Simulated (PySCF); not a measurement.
# How the numerical set-up moves the result for Tl⁺, part 2 of 3

PySCF 2.14.0; each run moves one setting of the base script, with the edits that it forces. The steps go on from the part before.

## Step 4: Density fitting weigend

Edit 2 changes density fitting: none → weigend.

Contents of input.py:

```python
from pyscf import gto, scf, mcscf, mrpt

mol = gto.M(
    atom='Tl 0 0 0',
    basis='def2-tzvpp',
    ecp={'Tl': 'def2-tzvpp'},
    charge=1,
    spin=0,
    verbose=4,
)
mf = scf.ROHF(mol)
mf = mf.density_fit(auxbasis='weigend')
mf.kernel()
mc = mcscf.CASSCF(mf, 6, 6)
mc.kernel()
mc.analyze()
mrpt.NEVPT(mc).kernel()
mf.dip_moment()
print('orbital energies (hartree):', mf.mo_energy[..., max(0, mol.nelec[1]-3):mol.nelec[0]+3].round(4))
```

Launch:

```sh
> OMP_NUM_THREADS=1 python input.py
```

Standard output:

```text
[lines on the frontier levels of each cycle are left out]
PySCF version 2.14.0

[INPUT] verbose = 4
[INPUT] num. atoms = 1
[INPUT] num. electrons = 20
[INPUT] charge = 1
[INPUT] spin (= nelec alpha-beta = 2S) = 0
[INPUT] symmetry False subgroup None
[INPUT] Mole.unit = angstrom
[INPUT] Symbol           X                Y                Z      unit          X                Y                Z       unit  Magmom
[INPUT]  1 Tl     0.000000000000   0.000000000000   0.000000000000 AA    0.000000000000   0.000000000000   0.000000000000 Bohr   0.0

nuclear repulsion = 0
number of shells = 16
number of NR pGTOs = 91
number of NR cGTOs = 50
basis = def2-tzvpp
ecp = {'Tl': 'def2-tzvpp'}

******** <class 'pyscf.df.df_jk.DFROHF'> ********
method = DFROHF
initial guess = minao
damping factor = 0
level_shift factor = 0
DIIS = <class 'pyscf.scf.diis.CDIIS'>
diis_start_cycle = 1
diis_space = 8
diis_damp = 0
SCF conv_tol = 1e-09
SCF conv_tol_grad = None
SCF max_cycles = 50
direct_scf = False
num. doubly occ = 10  num. singly occ = 0
Set gradient conv threshold to 3.16228e-05
******** <class 'pyscf.df.df.DF'> ********
auxbasis = weigend
init E= -138.914424033824
cycle= 1 E= -169.203466799612  delta_E= -30.3  |g|= 1.55  |ddm|= 6.54
cycle= 2 E= -169.337163933618  delta_E= -0.134  |g|= 0.469  |ddm|= 1.25
cycle= 3 E= -169.365885496161  delta_E= -0.0287  |g|= 0.127  |ddm|= 0.472
cycle= 4 E= -169.368546262835  delta_E= -0.00266  |g|= 0.00153  |ddm|= 0.116
cycle= 5 E= -169.36854721849  delta_E= -9.56e-07  |g|= 0.000252  |ddm|= 0.00486
cycle= 6 E= -169.368547259445  delta_E= -4.1e-08  |g|= 2.82e-05  |ddm|= 0.00126
cycle= 7 E= -169.368547259622  delta_E= -1.78e-10  |g|= 8.48e-07  |ddm|= 7.2e-05
Extra cycle  E= -169.368547259623  delta_E= -1.42e-13  |g|= 2.18e-07  |ddm|= 1.06e-06
converged SCF energy = -169.368547259623

******** <class 'pyscf.mcscf.df.DFCASSCF'> ********
CAS (3e+3e, 6o), ncore = 7, nvir = 37
max_cycle_macro = 50
max_cycle_micro = 4
conv_tol = 1e-07
conv_tol_grad = None
orbital rotation max_stepsize = 0.02
orbital rotation threshold for CI restart = 0.01
augmented hessian ah_max_cycle = 30
augmented hessian ah_conv_tol = 1e-12
augmented hessian ah_linear dependence = 1e-14
augmented hessian ah_level shift = 1e-08
augmented hessian ah_start_tol = 2.5
augmented hessian ah_start_cycle = 3
augmented hessian ah_grad_trust_region = 3
kf_trust_region = 3
kf_interval = 4
ci_response_space = 4
ci_grad_trust_region = 3
with_dep4 0
natorb = False
canonicalization = True
sorting_mo_energy = False
ao2mo_level = 2
internal_rotation = False
******** <class 'pyscf.fci.direct_spin1.FCISolver'> ********
max. cycles = 50
conv_tol = 1e-08
davidson only = False
linear dependence = 1e-12
level shift = 0.001
max iter space = 12
nroots = 1
pspace_size = 400
spin = None
DFCASCI/DFCASSCF: density fitting for JK matrix and 2e integral transformation
CASCI E = -169.384557034004  S^2 = 0.0000000
Set conv_tol_grad to 0.000316228
macro iter   1 ( 21 JK    4 micro), CASSCF E = -169.406859330919  dE = -2.23022969e-02  S^2 = 0.0000000
               |grad[o]|=0.0215  |grad[c]|=0.0246  |ddm|=0.045  |maxRot[o]|=0.303
macro iter   2 ( 17 JK    4 micro), CASSCF E = -169.409025094063  dE = -2.16576314e-03  S^2 = 0.0000000
               |grad[o]|=0.0128  |grad[c]|=0.00983  |ddm|=0.0166  |maxRot[o]|=0.102
macro iter   3 ( 16 JK    4 micro), CASSCF E = -169.411469942929  dE = -2.44484887e-03  S^2 = 0.0000000
               |grad[o]|=0.0048  |grad[c]|=0.0383  |ddm|=0.0202  |maxRot[o]|=0.206
macro iter   4 ( 11 JK    3 micro), CASSCF E = -169.414202548436  dE = -2.73260551e-03  S^2 = 0.0000000
               |grad[o]|=0.0212  |grad[c]|=0.0441  |ddm|=0.0137  |maxRot[o]|=0.119
macro iter   5 ( 11 JK    3 micro), CASSCF E = -169.415837778550  dE = -1.63523011e-03  S^2 = 0.0000000
               |grad[o]|=0.00774  |grad[c]|=0.053  |ddm|=0.0108  |maxRot[o]|= 0.12
macro iter   6 ( 13 JK    4 micro), CASSCF E = -169.416525385038  dE = -6.87606488e-04  S^2 = 0.0000000
               |grad[o]|=0.00636  |grad[c]|=0.0545  |ddm|=0.0101  |maxRot[o]|= 0.13
macro iter   7 ( 14 JK    4 micro), CASSCF E = -169.416892189940  dE = -3.66804902e-04  S^2 = 0.0000000
               |grad[o]|=0.00586  |grad[c]|=0.032  |ddm|=0.00411  |maxRot[o]|=0.0862
macro iter   8 ( 14 JK    4 micro), CASSCF E = -169.416954907544  dE = -6.27176036e-05  S^2 = 0.0000000
               |grad[o]|=0.0036  |grad[c]|=0.00108  |ddm|=0.000562  |maxRot[o]|=0.0171
macro iter   9 (  9 JK    2 micro), CASSCF E = -169.416956723562  dE = -1.81601780e-06  S^2 = 0.0000000
               |grad[o]|=0.000247  |grad[c]|=0.000611  |ddm|=3.58e-05  |maxRot[o]|=0.00798
macro iter  10 (  5 JK    1 micro), CASSCF E = -169.416956952103  dE = -2.28541069e-07  S^2 = 0.0000000
               |grad[o]|=7.69e-05  |grad[c]|=0.00052  |ddm|=2.38e-05  |maxRot[o]|=0.00173
macro iter  11 (  5 JK    1 micro), CASSCF E = -169.416957066601  dE = -1.14498107e-07  S^2 = 0.0000000
               |grad[o]|=4.72e-05  |grad[c]|=0.000403  |ddm|=1.89e-05  |maxRot[o]|=0.00106
macro iter  12 (  4 JK    1 micro), CASSCF E = -169.416957135912  dE = -6.93111986e-08  S^2 = 0.0000000
               |grad[o]|=3.65e-05  |grad[c]|=0.000315  |ddm|=1.29e-05  |maxRot[o]|=0.000875
1-step CASSCF converged in  12 macro (140 JK  35 micro) steps
CASSCF canonicalization
Density matrix diagonal elements [1.9937372  1.99373268 1.98602685 0.01116622 0.00725348 0.00808357]
CASSCF energy = -169.416957135912
CASCI E = -169.416957135912  E(CI) = -14.7364012229611  S^2 = 0.0000000
Natural occ [1.9937454  1.99374535 1.98600597 0.01217649 0.0071635  0.00716328]
Natural orbital (expansion on meta-Lowdin AOs) in CAS space
               #1        #2        #3        #4        #5
0 Tl 5s          0.00003  -0.00006   0.00155   0.00000  -0.00000
0 Tl 6s         -0.00123   0.00273   0.55501  -0.00000  -0.00000
0 Tl 7s          0.00001  -0.00002  -0.00761  -0.00000  -0.00000
0 Tl 8s         -0.00006   0.00014   0.02420   0.00000  -0.00000
0 Tl 9s         -0.00004   0.00008   0.01723  -0.00000   0.00000
0 Tl 10s         0.00012  -0.00026  -0.04965   0.00000   0.00000
0 Tl 5px         0.00000   0.00000  -0.00000  -0.03031   0.00019
0 Tl 5py         0.00000   0.00000  -0.00000  -0.00033   0.01492
0 Tl 5pz         0.00000  -0.00000  -0.00000  -0.00067  -0.01897
0 Tl 6px         0.00000   0.00000  -0.00000  -0.27673   0.00093
0 Tl 6py        -0.00000   0.00000  -0.00000  -0.00302   0.11053
0 Tl 6pz         0.00000   0.00000  -0.00000  -0.00610  -0.14054
0 Tl 7px        -0.00000  -0.00000   0.00000   0.30704  -0.00145
0 Tl 7py         0.00000   0.00000   0.00000   0.00334  -0.13430
0 Tl 7pz         0.00000   0.00000   0.00000   0.00679   0.17076
0 Tl 8px        -0.00000  -0.00000   0.00000   0.47555  -0.00074
0 Tl 8py        -0.00000  -0.00000  -0.00000   0.00518  -0.16605
0 Tl 8pz        -0.00000   0.00000  -0.00000   0.01049   0.21116
0 Tl 9px         0.00000   0.00000  -0.00000  -0.34644   0.00124
0 Tl 9py        -0.00000  -0.00000  -0.00000  -0.00377   0.14017
0 Tl 9pz        -0.00000  -0.00000  -0.00000  -0.00765  -0.17823
0 Tl 5dxy        0.00574   0.02875  -0.32903   0.00000  -0.00000
0 Tl 5dyz        0.20554   0.76983   0.02503   0.00000   0.00000
0 Tl 5dz^2      -0.02189  -0.01438   0.57030   0.00000  -0.00000
0 Tl 5dxz        0.78373  -0.20984   0.01278   0.00000   0.00000
0 Tl 5dx2-y2     0.01807   0.00604   0.00026   0.00000  -0.00000
0 Tl 6dxy       -0.00006  -0.00030   0.00320   0.00000  -0.00000
0 Tl 6dyz        0.00209   0.00781   0.00024  -0.00000  -0.00000
0 Tl 6dz^2      -0.00022  -0.00015   0.00555   0.00000  -0.00000
0 Tl 6dxz       -0.42805   0.11461  -0.00706   0.00000   0.00000
0 Tl 6dx2-y2     0.00987   0.00329   0.00015   0.00000  -0.00000
0 Tl 7dxy       -0.00436  -0.02172   0.25174  -0.00000   0.00000
0 Tl 7dyz        0.15540   0.58205   0.01915  -0.00000  -0.00000
0 Tl 7dz^2      -0.01656  -0.01084   0.43634   0.00000  -0.00000
0 Tl 7dxz       -0.36719   0.09831  -0.00606   0.00000   0.00000
0 Tl 7dx2-y2     0.00847   0.00282   0.00013  -0.00000  -0.00000
0 Tl 5f-3        0.00000   0.00000  -0.00000  -0.00029   0.00106
0 Tl 5f-2       -0.00000  -0.00000   0.00000   0.00211  -0.06581
0 Tl 5f-1        0.00000   0.00000   0.00000   0.01062   0.20402
0 Tl 5f+0       -0.00000   0.00000  -0.00000   0.19522  -0.02034
0 Tl 5f+1        0.00000  -0.00000  -0.00000  -0.01372  -0.26369
0 Tl 5f+2       -0.00000   0.00000   0.00000  -0.25240   0.00074
0 Tl 5f+3        0.00000  -0.00000   0.00000   0.01757  -0.53153
0 Tl 6f-3       -0.00000  -0.00000   0.00000   0.00055  -0.00239
0 Tl 6f-2       -0.00000  -0.00000  -0.00000  -0.00405   0.12151
0 Tl 6f-1        0.00000   0.00000   0.00000   0.02054   0.37678
0 Tl 6f+0       -0.00000   0.00000  -0.00000   0.37624  -0.03699
0 Tl 6f+1       -0.00000   0.00000  -0.00000  -0.02653  -0.48700
0 Tl 6f+2       -0.00000   0.00000   0.00000  -0.48644   0.00046
0 Tl 6f+3        0.00000  -0.00000  -0.00000  -0.00207   0.05457
               #6
0 Tl 5s         -0.00000
0 Tl 6s         -0.00000
0 Tl 7s         -0.00000
0 Tl 8s         -0.00000
0 Tl 9s          0.00000
0 Tl 10s         0.00000
0 Tl 5px         0.00054
0 Tl 5py        -0.01897
0 Tl 5pz        -0.01492
0 Tl 6px         0.00398
0 Tl 6py        -0.14052
0 Tl 6pz        -0.11048
0 Tl 7px        -0.00484
0 Tl 7py         0.17074
0 Tl 7pz         0.13424
0 Tl 8px        -0.00600
0 Tl 8py         0.21111
0 Tl 8pz         0.16598
0 Tl 9px         0.00505
0 Tl 9py        -0.17821
0 Tl 9pz        -0.14011
0 Tl 5dxy        0.00000
0 Tl 5dyz       -0.00000
0 Tl 5dz^2      -0.00000
0 Tl 5dxz       -0.00000
0 Tl 5dx2-y2    -0.00000
0 Tl 6dxy        0.00000
0 Tl 6dyz       -0.00000
0 Tl 6dz^2       0.00000
0 Tl 6dxz       -0.00000
0 Tl 6dx2-y2    -0.00000
0 Tl 7dxy       -0.00000
0 Tl 7dyz        0.00000
0 Tl 7dz^2       0.00000
0 Tl 7dxz       -0.00000
0 Tl 7dx2-y2    -0.00000
[... 86 lines left out ...]
<mo_coeff-mcscf|mo_coeff-hf>  44     43       0.43189444
<mo_coeff-mcscf|mo_coeff-hf>  45     45       0.99999991
<mo_coeff-mcscf|mo_coeff-hf>  46     46       1.00000000
<mo_coeff-mcscf|mo_coeff-hf>  47     48      -0.68510509
<mo_coeff-mcscf|mo_coeff-hf>  47     49       0.71962153
<mo_coeff-mcscf|mo_coeff-hf>  48     47       0.66500659
<mo_coeff-mcscf|mo_coeff-hf>  48     48       0.59018019
<mo_coeff-mcscf|mo_coeff-hf>  48     49       0.45758070
<mo_coeff-mcscf|mo_coeff-hf>  49     47       0.73821151
<mo_coeff-mcscf|mo_coeff-hf>  49     48      -0.42691872
<mo_coeff-mcscf|mo_coeff-hf>  49     49      -0.52221727
<mo_coeff-mcscf|mo_coeff-hf>  50     50       1.00000000
** Largest CI components **
  [alpha occ-orbitals] [beta occ-orbitals]            CI coefficient
  [0 1 2]              [0 1 2]                        -0.993398307068
 ** Mulliken pop on meta-lowdin orthogonal AOs  **
 ** Mulliken pop  **
pop of  0 Tl 5s           1.80076
pop of  0 Tl 6s           1.97607
pop of  0 Tl 7s           0.00149
pop of  0 Tl 8s           0.05874
pop of  0 Tl 9s           0.00893
pop of  0 Tl 10s          0.14969
pop of  0 Tl 5px          0.00785
pop of  0 Tl 5py          0.00783
pop of  0 Tl 5pz          0.00783
pop of  0 Tl 6px          1.63656
pop of  0 Tl 6py          1.63461
pop of  0 Tl 6pz          1.63462
pop of  0 Tl 7px          0.19199
pop of  0 Tl 7py          0.19157
pop of  0 Tl 7pz          0.19157
pop of  0 Tl 8px          0.05214
pop of  0 Tl 8py          0.05037
pop of  0 Tl 8pz          0.05037
pop of  0 Tl 9px          0.11777
pop of  0 Tl 9py          0.11707
pop of  0 Tl 9pz          0.11707
pop of  0 Tl 5dxy         1.27143
pop of  0 Tl 5dyz         1.26848
pop of  0 Tl 5dz^2        1.26365
pop of  0 Tl 5dxz         1.31357
pop of  0 Tl 5dx2-y2      1.32050
pop of  0 Tl 6dxy         0.00011
pop of  0 Tl 6dyz         0.00013
pop of  0 Tl 6dz^2        0.00011
pop of  0 Tl 6dxz         0.39184
pop of  0 Tl 6dx2-y2      0.39066
pop of  0 Tl 7dxy         0.72604
pop of  0 Tl 7dyz         0.72514
pop of  0 Tl 7dz^2        0.72900
pop of  0 Tl 7dxz         0.28834
pop of  0 Tl 7dx2-y2      0.28884
pop of  0 Tl 5f-3         0.00000
pop of  0 Tl 5f-2         0.00008
pop of  0 Tl 5f-1         0.00048
pop of  0 Tl 5f+0         0.00047
pop of  0 Tl 5f+1         0.00081
pop of  0 Tl 5f+2         0.00078
pop of  0 Tl 5f+3         0.00529
pop of  0 Tl 6f-3         0.00001
pop of  0 Tl 6f-2         0.00028
pop of  0 Tl 6f-1         0.00165
pop of  0 Tl 6f+0         0.00174
pop of  0 Tl 6f+1         0.00276
pop of  0 Tl 6f+2         0.00289
pop of  0 Tl 6f+3         0.00006
 ** Mulliken atomic charges  **
charge of    0Tl =      1.00000
Mulliken spin population analysis on meta-Lowdin AOs:
 ** Mulliken pop on meta-lowdin orthogonal AOs  **
 ** Mulliken pop  **
pop of  0 Tl 5s           0.00000
pop of  0 Tl 6s           0.00000
pop of  0 Tl 7s           0.00000
pop of  0 Tl 8s           0.00000
pop of  0 Tl 9s           0.00000
pop of  0 Tl 10s          0.00000
pop of  0 Tl 5px          0.00000
pop of  0 Tl 5py         -0.00000
pop of  0 Tl 5pz          0.00000
pop of  0 Tl 6px          0.00000
pop of  0 Tl 6py         -0.00000
pop of  0 Tl 6pz          0.00000
pop of  0 Tl 7px         -0.00000
pop of  0 Tl 7py         -0.00000
pop of  0 Tl 7pz         -0.00000
pop of  0 Tl 8px          0.00000
pop of  0 Tl 8py         -0.00000
pop of  0 Tl 8pz         -0.00000
pop of  0 Tl 9px          0.00000
pop of  0 Tl 9py         -0.00000
pop of  0 Tl 9pz          0.00000
pop of  0 Tl 5dxy         0.00000
pop of  0 Tl 5dyz         0.00000
pop of  0 Tl 5dz^2        0.00000
pop of  0 Tl 5dxz         0.00000
pop of  0 Tl 5dx2-y2      0.00000
pop of  0 Tl 6dxy         0.00000
pop of  0 Tl 6dyz        -0.00000
pop of  0 Tl 6dz^2       -0.00000
pop of  0 Tl 6dxz        -0.00000
pop of  0 Tl 6dx2-y2      0.00000
pop of  0 Tl 7dxy        -0.00000
pop of  0 Tl 7dyz        -0.00000
pop of  0 Tl 7dz^2        0.00000
pop of  0 Tl 7dxz         0.00000
pop of  0 Tl 7dx2-y2      0.00000
pop of  0 Tl 5f-3         0.00000
pop of  0 Tl 5f-2         0.00000
pop of  0 Tl 5f-1         0.00000
pop of  0 Tl 5f+0         0.00000
pop of  0 Tl 5f+1         0.00000
pop of  0 Tl 5f+2         0.00000
pop of  0 Tl 5f+3         0.00000
pop of  0 Tl 6f-3         0.00000
pop of  0 Tl 6f-2         0.00000
pop of  0 Tl 6f-1         0.00000
pop of  0 Tl 6f+0        -0.00000
pop of  0 Tl 6f+1         0.00000
pop of  0 Tl 6f+2        -0.00000
pop of  0 Tl 6f+3        -0.00000
 ** Mulliken atomic charges  **
charge of    0Tl =     21.00000
spop of 0 Tl 5s         0.00000
spop of 0 Tl 6s         0.00000
spop of 0 Tl 7s         0.00000
spop of 0 Tl 8s         0.00000
spop of 0 Tl 9s         0.00000
spop of 0 Tl 10s        0.00000
spop of 0 Tl 5px        0.00000
spop of 0 Tl 5py       -0.00000
spop of 0 Tl 5pz        0.00000
spop of 0 Tl 6px        0.00000
spop of 0 Tl 6py       -0.00000
spop of 0 Tl 6pz        0.00000
spop of 0 Tl 7px       -0.00000
spop of 0 Tl 7py       -0.00000
spop of 0 Tl 7pz       -0.00000
spop of 0 Tl 8px        0.00000
spop of 0 Tl 8py       -0.00000
spop of 0 Tl 8pz       -0.00000
spop of 0 Tl 9px        0.00000
spop of 0 Tl 9py       -0.00000
spop of 0 Tl 9pz        0.00000
spop of 0 Tl 5dxy       0.00000
spop of 0 Tl 5dyz       0.00000
spop of 0 Tl 5dz^2      0.00000
spop of 0 Tl 5dxz       0.00000
spop of 0 Tl 5dx2-y2    0.00000
spop of 0 Tl 6dxy       0.00000
spop of 0 Tl 6dyz      -0.00000
spop of 0 Tl 6dz^2     -0.00000
spop of 0 Tl 6dxz      -0.00000
spop of 0 Tl 6dx2-y2    0.00000
spop of 0 Tl 7dxy      -0.00000
spop of 0 Tl 7dyz      -0.00000
spop of 0 Tl 7dz^2      0.00000
spop of 0 Tl 7dxz       0.00000
spop of 0 Tl 7dx2-y2    0.00000
spop of 0 Tl 5f-3       0.00000
spop of 0 Tl 5f-2       0.00000
spop of 0 Tl 5f-1       0.00000
spop of 0 Tl 5f+0       0.00000
spop of 0 Tl 5f+1       0.00000
spop of 0 Tl 5f+2       0.00000
spop of 0 Tl 5f+3       0.00000
spop of 0 Tl 6f-3       0.00000
spop of 0 Tl 6f-2       0.00000
spop of 0 Tl 6f-1       0.00000
spop of 0 Tl 6f+0      -0.00000
spop of 0 Tl 6f+1       0.00000
spop of 0 Tl 6f+2      -0.00000
spop of 0 Tl 6f+3      -0.00000
Mulliken atomic spins:
spin of  0Tl =      0.00000

******** <class 'pyscf.mrpt.nevpt2.NEVPT'> ********
NEVPT2 (3e+3e, 6o), ncore = 7, nvir = 37
root = 0
Natural occ [1.9937454  1.99374535 1.98600597 0.01217649 0.0071635  0.00716328]
Natural orbital (expansion on meta-Lowdin AOs) in CAS space
               #1        #2        #3        #4        #5
0 Tl 5s          0.00003  -0.00006   0.00155   0.00000  -0.00000
0 Tl 6s         -0.00123   0.00273   0.55501  -0.00000  -0.00000
0 Tl 7s          0.00001  -0.00002  -0.00761  -0.00000  -0.00000
0 Tl 8s         -0.00006   0.00014   0.02420   0.00000  -0.00000
0 Tl 9s         -0.00004   0.00008   0.01723  -0.00000   0.00000
0 Tl 10s         0.00012  -0.00026  -0.04965   0.00000   0.00000
0 Tl 5px         0.00000   0.00000  -0.00000  -0.03031   0.00019
0 Tl 5py         0.00000   0.00000  -0.00000  -0.00033   0.01492
0 Tl 5pz         0.00000  -0.00000  -0.00000  -0.00067  -0.01897
0 Tl 6px         0.00000   0.00000  -0.00000  -0.27673   0.00093
0 Tl 6py        -0.00000   0.00000  -0.00000  -0.00302   0.11053
0 Tl 6pz         0.00000   0.00000  -0.00000  -0.00610  -0.14054
0 Tl 7px        -0.00000  -0.00000   0.00000   0.30704  -0.00145
0 Tl 7py         0.00000   0.00000   0.00000   0.00334  -0.13430
0 Tl 7pz         0.00000   0.00000   0.00000   0.00679   0.17076
0 Tl 8px        -0.00000  -0.00000   0.00000   0.47555  -0.00074
0 Tl 8py        -0.00000  -0.00000  -0.00000   0.00518  -0.16605
0 Tl 8pz        -0.00000   0.00000  -0.00000   0.01049   0.21116
0 Tl 9px         0.00000   0.00000  -0.00000  -0.34644   0.00124
0 Tl 9py        -0.00000  -0.00000  -0.00000  -0.00377   0.14017
0 Tl 9pz        -0.00000  -0.00000  -0.00000  -0.00765  -0.17823
0 Tl 5dxy        0.00574   0.02875  -0.32903   0.00000  -0.00000
0 Tl 5dyz        0.20554   0.76983   0.02503   0.00000   0.00000
0 Tl 5dz^2      -0.02189  -0.01438   0.57030   0.00000  -0.00000
0 Tl 5dxz        0.78373  -0.20984   0.01278   0.00000   0.00000
0 Tl 5dx2-y2     0.01807   0.00604   0.00026   0.00000  -0.00000
0 Tl 6dxy       -0.00006  -0.00030   0.00320   0.00000  -0.00000
0 Tl 6dyz        0.00209   0.00781   0.00024  -0.00000  -0.00000
0 Tl 6dz^2      -0.00022  -0.00015   0.00555   0.00000  -0.00000
0 Tl 6dxz       -0.42805   0.11461  -0.00706   0.00000   0.00000
0 Tl 6dx2-y2     0.00987   0.00329   0.00015   0.00000  -0.00000
0 Tl 7dxy       -0.00436  -0.02172   0.25174  -0.00000   0.00000
0 Tl 7dyz        0.15540   0.58205   0.01915  -0.00000  -0.00000
0 Tl 7dz^2      -0.01656  -0.01084   0.43634   0.00000  -0.00000
0 Tl 7dxz       -0.36719   0.09831  -0.00606   0.00000   0.00000
0 Tl 7dx2-y2     0.00847   0.00282   0.00013  -0.00000  -0.00000
0 Tl 5f-3        0.00000   0.00000  -0.00000  -0.00029   0.00106
0 Tl 5f-2       -0.00000  -0.00000   0.00000   0.00211  -0.06581
0 Tl 5f-1        0.00000   0.00000   0.00000   0.01062   0.20402
0 Tl 5f+0       -0.00000   0.00000  -0.00000   0.19522  -0.02034
0 Tl 5f+1        0.00000  -0.00000  -0.00000  -0.01372  -0.26369
0 Tl 5f+2       -0.00000   0.00000   0.00000  -0.25240   0.00074
0 Tl 5f+3        0.00000  -0.00000   0.00000   0.01757  -0.53153
0 Tl 6f-3       -0.00000  -0.00000   0.00000   0.00055  -0.00239
0 Tl 6f-2       -0.00000  -0.00000  -0.00000  -0.00405   0.12151
0 Tl 6f-1        0.00000   0.00000   0.00000   0.02054   0.37678
0 Tl 6f+0       -0.00000   0.00000  -0.00000   0.37624  -0.03699
0 Tl 6f+1       -0.00000   0.00000  -0.00000  -0.02653  -0.48700
0 Tl 6f+2       -0.00000   0.00000   0.00000  -0.48644   0.00046
0 Tl 6f+3        0.00000  -0.00000  -0.00000  -0.00207   0.05457
               #6
0 Tl 5s         -0.00000
0 Tl 6s         -0.00000
0 Tl 7s         -0.00000
0 Tl 8s         -0.00000
0 Tl 9s          0.00000
0 Tl 10s         0.00000
0 Tl 5px         0.00054
0 Tl 5py        -0.01897
0 Tl 5pz        -0.01492
0 Tl 6px         0.00398
0 Tl 6py        -0.14052
0 Tl 6pz        -0.11048
0 Tl 7px        -0.00484
0 Tl 7py         0.17074
0 Tl 7pz         0.13424
0 Tl 8px        -0.00600
0 Tl 8py         0.21111
0 Tl 8pz         0.16598
0 Tl 9px         0.00505
0 Tl 9py        -0.17821
0 Tl 9pz        -0.14011
0 Tl 5dxy        0.00000
0 Tl 5dyz       -0.00000
0 Tl 5dz^2      -0.00000
0 Tl 5dxz       -0.00000
0 Tl 5dx2-y2    -0.00000
0 Tl 6dxy        0.00000
0 Tl 6dyz       -0.00000
0 Tl 6dz^2       0.00000
0 Tl 6dxz       -0.00000
0 Tl 6dx2-y2    -0.00000
0 Tl 7dxy       -0.00000
0 Tl 7dyz        0.00000
0 Tl 7dz^2       0.00000
0 Tl 7dxz       -0.00000
0 Tl 7dx2-y2    -0.00000
0 Tl 5f-3       -0.01565
0 Tl 5f-2        0.08320
0 Tl 5f-1        0.16054
0 Tl 5f+0       -0.01495
0 Tl 5f+1       -0.20708
0 Tl 5f+2        0.01760
0 Tl 5f+3        0.67468
0 Tl 6f-3        0.02900
0 Tl 6f-2       -0.15362
0 Tl 6f-1        0.29643
0 Tl 6f+0       -0.02797
0 Tl 6f+1       -0.38237
0 Tl 6f+2        0.03224
0 Tl 6f+3       -0.06928
<CAS-nat-orb|mo-hf>  8      8        0.40721970
<CAS-nat-orb|mo-hf>  8      9        0.88402971
<CAS-nat-orb|mo-hf>  9      8        0.87704272
<CAS-nat-orb|mo-hf>  9      9       -0.40293770
<CAS-nat-orb|mo-hf>  10     5        0.57365242
<CAS-nat-orb|mo-hf>  10     6       -0.58734260
<CAS-nat-orb|mo-hf>  10     10       0.55761399
<CAS-nat-orb|mo-hf>  11     11       0.45438409
<CAS-nat-orb|mo-hf>  12     29       0.42458352
Using density fitting integrals for NEVPT2
Sr    (-1)',   E = -0.01914098130054
Si    (+1)',   E = -0.00126431062393
Sijrs (0)  ,   E = -0.14022215156792
Sijr  (+1) ,   E = -0.00615264757922
Srsi  (-1) ,   E = -0.12329998210341
Srs   (-2) ,   E = -0.02740311953478
Sij   (+2) ,   E = -0.00054907952610
Sir   (0)' ,   E = -0.07439718849779
Nevpt2 Energy = -0.392429460733690

WARN: System has nonzero charge 1; the dipole moment is origin-dependent.
Location of origin: [0. 0. 0.]

Dipole moment(X, Y, Z, Debye):  0.00000,  0.00000,  0.00000
orbital energies (hartree): [-0.9984 -0.9984 -0.6717 -0.1893 -0.1893 -0.1893]
```

Run time: 4.2 s. Hardware: 1 thread of Intel Xeon Platinum 8488C, shared host.

Result: E(SCF) = -169.368547 Eh (+53.3952 eV from the base), 7 cycles, E(CAS) − E(SCF) = -0.04841 Eh, NEVPT2 = -0.39243 Eh.

The weigend set is made for the Coulomb term alone, and here it fits exchange too. 

Natural occupations of the active orbitals: 1.99, 1.99, 1.99, 0.01, 0.01, 0.01. All lie within 0.1 of a whole number.

(Part 2 of 3 ends here.)
